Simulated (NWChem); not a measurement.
|  | SMILES | formula | geometry optimised at |
|---|---|---|---|
| A | C=C(F)Cl | C2H2ClF | PBE0/def2-SVP |
| B | BrBBr | BHBr2 | PBE-D3(BJ)/def2-SVP |
| C | FBF | BHF2 | B3LYP/6-31G* (spherical d) |
| D | C(C)C(=O)C | C4H8O | PBE0/def2-SVP |

Q: Rank by dipole moment, lowest first, as NWChem gives it at B3LYP/def2-TZVP. Flexible species stand in one conformer each, which need not be the lowest.

A: B (0.35 D), C (0.91 D), A (1.19 D), D (2.94 D)
